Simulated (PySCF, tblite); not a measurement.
# C₂₂H₂₈S: electronic excitations, NMR shifts

Aim: compute the electronic excitations, NMR shifts of C₂₂H₂₈S (`CSc1cc2ccc1CCCCCCc1ccc(cc1)CCC2`).

Computed with tblite 0.8.0 and PySCF 2.14.0 and routines of our own; the level stands in each step. Atoms count from 0.

## 1. The system as given

51 atoms, charge 0, multiplicity 1; geometry from: force field, distance geometry or constructed start.

## 2. Relaxing the molecule with GFN2-xTB

Job settings and geometry (Å):

```
{"job": {"kind": "relax", "xc": "GFN2-xTB", "basis": "xTB"}, "charge": 0, "multiplicity": 1}
C      2.437700     0.374400     2.503300
S      3.508600     0.251800     1.046700
C      2.370500     0.748100    -0.231400
C      1.797800     2.037100    -0.154600
C      0.890300     2.497200    -1.106600
C      0.595700     1.688100    -2.209300
C      1.163900     0.420500    -2.314000
C      2.041900    -0.073400    -1.323100
C      2.535600    -1.500200    -1.485200
C      1.450000    -2.548800    -1.178500
C      1.053800    -2.590000     0.297400
C      0.062800    -3.709300     0.625000
C     -1.363600    -3.506900     0.099600
C     -2.234400    -2.586500     0.952800
C     -2.111600    -1.100200     0.695000
C     -2.483100    -0.562200    -0.534200
C     -2.447700     0.821000    -0.751700
C     -2.032600     1.688100     0.259800
C     -1.654700     1.149400     1.497300
C     -1.690700    -0.233600     1.712100
C     -2.065600     3.189500     0.044000
C     -0.736700     3.935200     0.238600
C      0.234800     3.846600    -0.944100
H      1.518200    -0.215300     2.363700
H      2.965000    -0.012600     3.377400
H      2.160500     1.415800     2.709600
H      2.059000     2.686400     0.682400
H     -0.093100     2.025600    -2.973800
H      0.898600    -0.202400    -3.165500
H      2.862000    -1.625100    -2.522100
H      3.430300    -1.695600    -0.886800
H      0.567800    -2.365400    -1.802300
H      1.843000    -3.531200    -1.471200
H      1.962600    -2.757100     0.901000
H      0.647000    -1.624900     0.608500
H      0.458600    -4.645400     0.214700
H      0.028200    -3.841800     1.709100
H     -1.354000    -3.194000    -0.957200
H     -1.836100    -4.501000     0.112700
H     -3.293700    -2.843000     0.777000
H     -2.065100    -2.803000     2.021600
H     -2.818200    -1.216500    -1.339700
H     -2.754500     1.209800    -1.722400
H     -1.342700     1.797100     2.307700
H     -1.414200    -0.622700     2.686700
H     -2.463700     3.416300    -0.957500
H     -2.794300     3.592500     0.751400
H     -0.243400     3.629700     1.170600
H     -0.981500     4.997100     0.362200
H     -0.290000     4.123900    -1.871200
H      1.023400     4.583100    -0.818000
```

Started as:

```bash
OMP_NUM_THREADS=2 python large_run.py task.json out
```

The driver reads the jobs from task.json and runs them one after another.

What it wrote:

```text
step      E/eV     max force
  0   -1759.16315    1.314
  1   -1759.24477    0.466
  2   -1759.28361    0.391
  3   -1759.31317    0.352
  4   -1759.32856    0.264
  5   -1759.33728    0.146
  6   -1759.34404    0.177
  7   -1759.35124    0.185
  8   -1759.35807    0.149
  9   -1759.36376    0.108
 10   -1759.36846    0.137
 11   -1759.37268    0.156
 12   -1759.37662    0.118
 13   -1759.38033    0.104
 14   -1759.38398    0.095
 15   -1759.38586    0.080
 16   -1759.38940    0.078
 17   -1759.39037    0.066
 18   -1759.39240    0.053
 19   -1759.39413    0.087
 20   -1759.39607    0.085
 21   -1759.39751    0.057
 22   -1759.39888    0.051
 23   -1759.40046    0.083
 24   -1759.40236    0.103
 25   -1759.40421    0.100
 26   -1759.40591    0.075
 27   -1759.40770    0.071
 28   -1759.40981    0.103
 29   -1759.41196    0.092
 30   -1759.41357    0.069
 31   -1759.41450    0.052
 32   -1759.41516    0.049
 33   -1759.41583    0.054
 34   -1759.41656    0.047
 35   -1759.41728    0.040
 36   -1759.41794    0.042
 37   -1759.41854    0.047
 38   -1759.41906    0.034
 39   -1759.41950    0.034
 40   -1759.41988    0.030
 41   -1759.42028    0.036
 42   -1759.42076    0.038
 43   -1759.42139    0.052
 44   -1759.42221    0.058
 45   -1759.42316    0.051
 46   -1759.42407    0.048
 47   -1759.42478    0.041
 48   -1759.42526    0.036
 49   -1759.42561    0.032
 50   -1759.42591    0.045
 51   -1759.42621    0.045
 52   -1759.42650    0.030
 53   -1759.42672    0.027
 54   -1759.42686    0.019
```

Along the way:

```tsv
step	energy from step 0 (eV)	largest force (eV/Å)
0	0.0000	1.3140
1	-0.0816	0.4658
2	-0.1205	0.3911
3	-0.1500	0.3524
4	-0.1654	0.2632
5	-0.1741	0.1457
6	-0.1809	0.1770
7	-0.1881	0.1845
8	-0.1949	0.1484
11	-0.2095	0.1564
15	-0.2227	0.0804
19	-0.2310	0.0867
23	-0.2373	0.0826
27	-0.2445	0.0717
30	-0.2504	0.0689
34	-0.2534	0.0470
38	-0.2559	0.0346
42	-0.2576	0.0385
46	-0.2609	0.0476
50	-0.2628	0.0455
51	-0.2631	0.0456
52	-0.2633	0.0301
53	-0.2636	0.0268
54	-0.2637	0.0183
```

Distances of close pairs at the start and the end, largest changes first:

```tsv
bond	before (Å)	after (Å)	change (Å)
C2–C3	1.413	1.385	-0.028
C6–C7	1.413	1.389	-0.024
C15–C16	1.401	1.381	-0.019
C7–C8	1.518	1.500	-0.018
C18–C19	1.400	1.383	-0.017
C0–H23	1.101	1.086	-0.016
C17–C20	1.517	1.505	-0.013
C17–C18	1.402	1.389	-0.013
```

The end geometry stands in the next job.

## 3. Electronic excitations: TDA PBE/6-31G*

Job settings and geometry (Å):

```
{"job": {"kind": "uv", "basis": "6-31G*", "grid": 1, "kgrid": 0, "vcut": 1.5, "nstates": 8, "ntriplets": 3, "tda": true, "delta": ["ip_vertical", "ea_vertical"], "pop": true, "xc": "PBE"}, "charge": 0, "multiplicity": 1}
C      2.337168     0.406830     2.533626
S      3.337630     0.109339     1.043502
C      2.216464     0.685267    -0.221608
C      1.680563     1.957338    -0.109666
C      0.801583     2.451623    -1.060906
C      0.480136     1.645136    -2.142897
C      1.036474     0.387575    -2.267098
C      1.919511    -0.116590    -1.321469
C      2.492450    -1.490582    -1.508923
C      1.455148    -2.575518    -1.197694
C      1.003225    -2.521139     0.258792
C      0.077309    -3.677056     0.633001
C     -1.352904    -3.529929     0.112652
C     -2.207260    -2.559425     0.938826
C     -1.990660    -1.097571     0.660537
C     -2.327992    -0.553444    -0.572539
C     -2.285996     0.811123    -0.783782
C     -1.903772     1.681832     0.228015
C     -1.510417     1.134306     1.442471
C     -1.552018    -0.231366     1.654051
C     -2.026060     3.171065     0.052144
C     -0.731869     3.963737     0.255845
C      0.240914     3.836765    -0.920382
H      1.375015    -0.082617     2.418353
H      2.890388    -0.033138     3.357524
H      2.206846     1.470775     2.704749
H      1.963428     2.583058     0.724439
H     -0.196963     2.009294    -2.901937
H      0.789073    -0.224727    -3.122591
H      2.820317    -1.598261    -2.545699
H      3.360069    -1.623841    -0.861907
H      0.595552    -2.448837    -1.858583
H      1.897064    -3.553793    -1.402692
H      1.890265    -2.559316     0.895227
H      0.495428    -1.573099     0.441310
H      0.504282    -4.603923     0.240563
H      0.042027    -3.772845     1.721241
H     -1.339667    -3.212711    -0.930305
H     -1.832065    -4.511687     0.150868
H     -3.260103    -2.774177     0.729564
H     -2.038663    -2.755855     2.000211
H     -2.665020    -1.204233    -1.366806
H     -2.589900     1.208086    -1.742028
H     -1.202872     1.785271     2.249081
H     -1.272530    -0.628371     2.620967
H     -2.422691     3.387003    -0.942533
H     -2.759888     3.529201     0.781807
H     -0.240539     3.635945     1.172967
H     -0.988546     5.019402     0.375199
H     -0.271299     4.119532    -1.842540
H      1.063721     4.540701    -0.765701
```

Method: TDA PBE/6-31G*, vertical, gas phase, core orbitals frozen in the response, virtual orbitals cut by energy.

What it wrote:

```text
start: PBE on a coarse grid of 39820 points
cycle   1  E = -1252.0037067294  dE =  2.861e+00  |g| = 1.018e+00  |ddm| = 7.071e+00
cycle   2  E = -1251.6696486418  dE =  3.341e-01  |g| = 1.507e+00  |ddm| = 3.474e+00
cycle   3  E = -1252.2978248166  dE = -6.282e-01  |g| = 1.899e-01  |ddm| = 2.409e+00
cycle   4  E = -1252.3062177787  dE = -8.393e-03  |g| = 8.326e-02  |ddm| = 3.917e-01
cycle   5  E = -1252.3076041809  dE = -1.386e-03  |g| = 4.756e-02  |ddm| = 1.491e-01
cycle   6  E = -1252.3082183809  dE = -6.142e-04  |g| = 1.267e-02  |ddm| = 6.968e-02
cycle   7  E = -1252.3082573835  dE = -3.900e-05  |g| = 4.002e-03  |ddm| = 1.803e-02
final grid: 167832 points
cycle   8  E = -1252.0356475253  dE = -1.777e-04  |g| = 2.919e-02  |ddm| = 1.251e-01
cycle   9  E = -1252.0351839419  dE =  4.636e-04  |g| = 4.996e-02  |ddm| = 9.335e-02
cycle  10  E = -1252.0358337559  dE = -6.498e-04  |g| = 1.295e-02  |ddm| = 6.961e-02
cycle  11  E = -1252.0358826868  dE = -4.893e-05  |g| = 2.457e-03  |ddm| = 1.750e-02
cycle  12  E = -1252.0358831484  dE = -4.616e-07  |g| = 5.191e-04  |ddm| = 4.093e-03
cycle  13  E = -1252.0358819897  dE =  1.159e-06  |g| = 1.808e-04  |ddm| = 7.934e-04
cycle  14  E = -1252.0358829123  dE = -9.226e-07  |g| = 8.589e-05  |ddm| = 3.157e-04
converged SCF energy = -1252.0358829123
Vertical ionisation energy (delta-SCF) = 6.9567 eV   <S^2> = 0.752

Static polarisability (au): isotropic 231.547, principal 180.096 230.737 283.808

Singlet excitations
state   eV       nm        f      main configurations
  1   3.7975    326.5   0.01607   H->L 0.76, H->L+1 0.16
  2   3.9492    313.9   0.01431   H->L+1 0.73, H->L 0.13
  3   4.2908    289.0   0.00105   H-1->L 0.48, H->L+2 0.35
  4   4.3695    283.7   0.01028   H->L+2 0.51, H-1->L 0.33
  5   4.5618    271.8   0.03166   H->L+3 0.68, H-1->L+1 0.10
  6   4.6012    269.5   0.01728   H-1->L+1 0.63, H->L+3 0.09
  7   4.7383    261.7   0.00312   H-1->L+2 0.40, H-2->L 0.33, H-3->L 0.10
  8   4.8733    254.4   0.00663   H-2->L+1 0.50, H-1->L+3 0.33

Triplet excitations (Tamm-Dancoff, eV): 3.4756 3.6684 3.8562
```

Run time: 45 s. Hardware: 2 threads of Arm Neoverse V2, shared host; peak memory 1.4 GiB.

The orbitals next to the gap, with their largest atomic shares:

```tsv
orbital	eV	atoms
HOMO−4	-6.19	C5 16 %, C2 15 %, S1 12 %
HOMO−3	-5.77	C15 23 %, C18 16 %, C16 11 %
HOMO−2	-5.59	C6 17 %, C19 13 %, C3 11 %
HOMO−1	-5.11	C14 15 %, C17 15 %, C3 9 %
HOMO	-4.63	S1 61 %, C5 8 %, C7 6 %
LUMO	-0.99	C3 16 %, C6 15 %, C2 12 %
LUMO+1	-0.83	C7 15 %, C4 13 %, C17 12 %
LUMO+2	-0.40	C15 18 %, C18 17 %, C3 12 %
LUMO+3	-0.21	C19 14 %, C14 13 %, C16 12 %
```

With each of the 8 states as a Gaussian band of 0.4 eV half-width at 1/e, the curve within the window shown has maxima at 273 nm (ε 2,700) L/(mol cm). Beyond the last state computed it falls off for lack of states. The curve at chosen wavelengths:

| nm | ε (L/mol/cm) |
| --- | --- |
| 240 | 414 |
| 246 | 814 |
| 252 | 1349 |
| 258 | 1918 |
| 264 | 2382 |
| 270 | 2628 |
| 276 | 2630 |
| 281 | 2487 |
| 287 | 2229 |
| 293 | 1969 |
| 299 | 1763 |
| 305 | 1621 |
| 311 | 1524 |
| 317 | 1438 |
| 323 | 1339 |
| 329 | 1214 |
| 335 | 1065 |
| 341 | 901 |
| 347 | 737 |
| 352 | 607 |
| 358 | 467 |
| 364 | 350 |
| 370 | 255 |
| 376 | 181 |
| 382 | 126 |
| 388 | 86 |

Further results of this job:

```tsv
property	computed
dipole moment (D)	1.94
polarisability (Å³)	34.31
HOMO–LUMO gap (eV)	3.64
−ε(HOMO) (eV)	4.63
```

## 4. NMR shifts: GIAO KT2/pcSseg-1

The job, as its differences from that of step 3:

```diff
@@ -1,2 +1,2 @@
-{"job": {"kind": "uv", "basis": "6-31G*", "grid": 1, "kgrid": 0, "vcut": 1.5, "nstates": 8, "ntriplets": 3, "tda": true, "delta": ["ip_vertical", "ea_vertical"], "pop": true, "xc": "PBE"}, "charge": 0, "multiplicity": 1}
+{"job": {"kind": "nmr", "basis": "pcSseg-1", "pop": false, "xc": "KT2"}, "charge": 0, "multiplicity": 1}
 C      2.337168     0.406830     2.533626
```

Method: GIAO KT2/pcSseg-1 NMR shielding, non-relativistic, gas phase.

What it wrote:

```text
start: PBE on a coarse grid of 39820 points
cycle   1  E = -1251.4781670918  dE =  2.815e+00  |g| = 1.004e+00  |ddm| = 7.175e+00
cycle   2  E = -1251.1066605977  dE =  3.715e-01  |g| = 1.550e+00  |ddm| = 3.194e+00
cycle   3  E = -1251.7576359809  dE = -6.510e-01  |g| = 2.065e-01  |ddm| = 2.336e+00
cycle   4  E = -1251.7672759254  dE = -9.640e-03  |g| = 8.211e-02  |ddm| = 4.264e-01
cycle   5  E = -1251.7684517721  dE = -1.176e-03  |g| = 4.918e-02  |ddm| = 1.491e-01
cycle   6  E = -1251.7690892826  dE = -6.375e-04  |g| = 1.420e-02  |ddm| = 7.407e-02
cycle   7  E = -1251.7691353128  dE = -4.603e-05  |g| = 4.605e-03  |ddm| = 2.042e-02
final grid: 353136 points
cycle   8  E = -1271.8075861463  dE = -5.709e-02  |g| = 1.393e-01  |ddm| = 8.477e-01
cycle   9  E = -1271.8056354763  dE =  1.951e-03  |g| = 1.281e-01  |ddm| = 2.432e-01
cycle  10  E = -1271.8085007242  dE = -2.865e-03  |g| = 5.820e-02  |ddm| = 2.501e-01
cycle  11  E = -1271.8093387851  dE = -8.381e-04  |g| = 2.371e-02  |ddm| = 1.054e-01
cycle  12  E = -1271.8094999200  dE = -1.611e-04  |g| = 4.309e-03  |ddm| = 3.213e-02
cycle  13  E = -1271.8095054550  dE = -5.535e-06  |g| = 6.931e-04  |ddm| = 8.026e-03
cycle  14  E = -1271.8095061085  dE = -6.535e-07  |g| = 3.880e-04  |ddm| = 1.424e-03
cycle  15  E = -1271.8095032221  dE =  2.886e-06  |g| = 1.185e-04  |ddm| = 6.635e-04
cycle  16  E = -1271.8095048544  dE = -1.632e-06  |g| = 4.225e-05  |ddm| = 2.130e-04
converged SCF energy = -1271.8095048544

GIAO shielding tensors (ppm)
atom      isotropic    diamagn.    paramagn.     s11        s22        s33       span
  0 C      161.221     255.578     -94.357    142.063    158.330    183.269     41.207
  1 S      516.695    1062.099    -545.404    376.114    474.063    699.907    323.792
  2 C       50.184     264.012    -213.829    -28.048     39.074    139.525    167.572
  3 C       58.721     255.442    -196.721    -32.307     50.852    157.618    189.925
  4 C       49.717     265.699    -215.983    -37.373     15.424    171.098    208.471
  5 C       59.285     256.496    -197.211    -34.296     54.806    157.345    191.641
  6 C       61.946     256.424    -194.478    -31.677     54.076    163.438    195.114
  7 C       49.884     263.914    -214.030    -28.331     11.510    166.474    194.805
  8 C      148.509     251.138    -102.629    137.124    146.958    161.446     24.322
  9 C      147.137     253.416    -106.279    128.462    144.589    168.361     39.899
 10 C      156.177     251.746     -95.569    143.177    156.418    168.935     25.758
 11 C      146.064     250.646    -104.581    138.149    141.266    158.778     20.629
 12 C      154.058     250.520     -96.462    145.122    149.800    167.251     22.129
 13 C      140.945     248.000    -107.055    126.284    142.308    154.243     27.959
 14 C       49.081     264.546    -215.465    -35.721      9.752    173.212    208.933
 15 C       63.868     255.017    -191.149    -31.220     53.750    169.073    200.293
 16 C       56.202     255.479    -199.277    -39.943     51.932    156.617    196.560
 17 C       50.130     264.770    -214.640    -38.117     14.109    174.399    212.516
 18 C       62.413     256.026    -193.613    -34.425     50.399    171.266    205.691
 19 C       60.064     255.644    -195.580    -34.806     59.090    155.908    190.714
 20 C      142.266     247.887    -105.621    129.751    141.377    155.671     25.920
 21 C      147.619     250.814    -103.196    140.641    149.557    152.658     12.017
 22 C      141.607     250.170    -108.563    131.073    139.617    154.133     23.061
 23 H       28.965      37.447      -8.482     24.279     27.983     34.633     10.354
 24 H       29.653      30.701      -1.048     25.008     26.582     37.370     12.362
 25 H       28.879      34.225      -5.346     24.781     26.955     34.901     10.120
 26 H       24.479      37.482     -13.004     19.302     22.519     31.615     12.313
 27 H       24.902      36.932     -12.029     22.005     24.615     28.087      6.081
 28 H       24.978      36.200     -11.223     21.137     24.895     28.900      7.763
 29 H       29.181      29.767      -0.586     24.498     26.892     36.153     11.655
 30 H       28.003      34.074      -6.070     22.719     29.666     31.625      8.906
 31 H       29.961      36.245      -6.283     27.172     30.144     32.568      5.396
 32 H       30.230      31.474      -1.243     25.582     28.876     36.232     10.650
 33 H       29.784      34.900      -5.117     24.582     29.534     35.234     10.652
 34 H       30.265      38.361      -8.096     24.164     32.041     34.590     10.425
 35 H       29.841      30.124      -0.283     24.997     28.878     35.649     10.652
 36 H       29.839      32.074      -2.234     26.399     28.394     34.726      8.327
 37 H       29.830      33.889      -4.060     27.865     29.130     32.495      4.630
 38 H       29.820      27.391       2.428     24.179     28.103     37.177     12.997
 39 H       28.446      28.444       0.002     23.810     27.228     34.300     10.490
 40 H       29.650      32.047      -2.397     25.964     29.294     33.691      7.727
 41 H       24.846      35.584     -10.738     21.239     24.195     29.104      7.866
 42 H       24.761      36.827     -12.066     21.846     23.950     28.487      6.642
 43 H       24.740      36.273     -11.532     21.548     23.665     29.008      7.460
 44 H       24.892      36.024     -11.133     21.994     24.385     28.297      6.303
 45 H       29.280      32.519      -3.239     25.904     28.736     33.201      7.297
 46 H       28.256      27.902       0.354     24.069     26.466     34.233     10.164
 47 H       29.408      34.346      -4.938     27.200     27.910     33.114      5.914
 48 H       29.372      26.976       2.396     25.432     26.686     35.998     10.566
 49 H       29.245      31.802      -2.557     25.653     28.433     33.650      7.997
 50 H       28.229      28.239      -0.009     24.315     26.560     33.813      9.498
```

Run time: 43 s. Hardware: 2 threads of Arm Neoverse V2, shared host; peak memory 1.2 GiB.

The references, computed at this level on geometries of the same kind, shield at (ppm): ¹H TMS 31.62, ¹³C TMS 185.6. Their shielding less the atom's gives the shift. The references are single molecules in the gas phase. Atoms listed in one row are averaged.

```tsv
atoms	environment	σ (ppm)	δ (ppm)
C14	substituted aromatic carbon	49.1	136.5
C4	substituted aromatic carbon	49.7	135.9
C7	substituted aromatic carbon	49.9	135.7
C17	substituted aromatic carbon	50.1	135.5
C2	aromatic carbon bearing sulfur	50.2	135.4
C3	aromatic CH	58.7	126.9
C5	aromatic CH	59.3	126.3
C16, C18	aromatic CH	59.3	126.3
C6	aromatic CH	61.9	123.7
C15, C19	aromatic CH	62.0	123.6
C13	sp3 CH2 on an aromatic ring	140.9	44.7
C22	sp3 CH2 on an aromatic ring	141.6	44.0
C20	sp3 CH2 on an aromatic ring	142.3	43.3
C11	sp3 CH2 in a ring	146.1	39.5
C9	sp3 CH2 in a ring	147.1	38.5
C21	sp3 CH2 in a ring	147.6	38.0
C8	sp3 CH2 on an aromatic ring	148.5	37.1
C12	sp3 CH2 in a ring	154.1	31.5
C10	sp3 CH2 in a ring	156.2	29.4
C0	methyl carbon bonded to S	161.2	24.4
H26	hydrogen on an aromatic CH	24.48	7.14
H42, H43	hydrogen on an aromatic CH	24.75	6.87
H41, H44	hydrogen on an aromatic CH	24.87	6.75
H27	hydrogen on an aromatic CH	24.90	6.72
H28	hydrogen on an aromatic CH	24.98	6.65
H29, H30	hydrogen on an sp3 CH2 on an aromatic ring	28.59	3.03
H49, H50	hydrogen on an sp3 CH2 on an aromatic ring	28.74	2.89
H45, H46	hydrogen on an sp3 CH2 on an aromatic ring	28.77	2.85
H39, H40	hydrogen on an sp3 CH2 on an aromatic ring	29.05	2.58
H23, H24, H25	hydrogen on a methyl carbon bonded to S	29.17	2.46
H47, H48	hydrogen on an sp3 CH2 in a ring	29.39	2.23
H37, H38	hydrogen on an sp3 CH2 in a ring	29.82	1.80
H35, H36	hydrogen on an sp3 CH2 in a ring	29.84	1.78
H33, H34	hydrogen on an sp3 CH2 in a ring	30.02	1.60
H31, H32	hydrogen on an sp3 CH2 in a ring	30.10	1.53
S1	sulfide sulfur	517	–
```

Ring of atoms C2, C3, C4, C5, C6, C7: NICS(0) -8.1, NICS(1) -10.6, NICS(1)zz -27.7 ppm.

Ring of atoms C14, C15, C16, C17, C18, C19: NICS(0) -8.4, NICS(1) -11.0, NICS(1)zz -29.8 ppm.

## 5. Outcome

```
                                quantity                                                                                                      value
             lowest singlet (PBE/6-31G*)                                                                                3.80 eV (326 nm), f = 0.016
brightest single state of those computed                                                                                state 5, 4.56 eV, f = 0.032
                          lowest triplet                                                                                                    3.48 eV
   ¹³C shifts against TMS (KT2/pcSseg-1)  136.5, 135.9, 135.7, 135.5, 135.4, 126.9, 126.3, 126.3, 123.7, 123.6, 44.7, 44.0, 43.3, 39.5 ppm and more
    ¹H shifts against TMS (KT2/pcSseg-1)            7.14, 6.87, 6.75, 6.72, 6.65, 3.03, 2.89, 2.85, 2.58, 2.46, 2.23, 1.80, 1.78, 1.60 ppm and more
          shieldings of S (KT2/pcSseg-1)                                                                                               S1 516.7 ppm
```

What this shows: The first singlet state (HOMO→LUMO 0.76, HOMO→LUMO+1 0.16) lies at 3.80 eV and is weak; of the 8 states computed, the strongest absorption comes from state 5 at 4.56 eV. The lowest triplet lies 0.32 eV below the lowest singlet. At KT2/pcSseg-1: The largest span, 324 ppm, is at S1, where the paramagnetic term is -545 ppm. NICS(1)zz of -28 ppm above the planar ring from C2 marks a diatropic (aromatic) ring current. NICS(1)zz of -30 ppm above the planar ring from C14 marks a diatropic (aromatic) ring current.
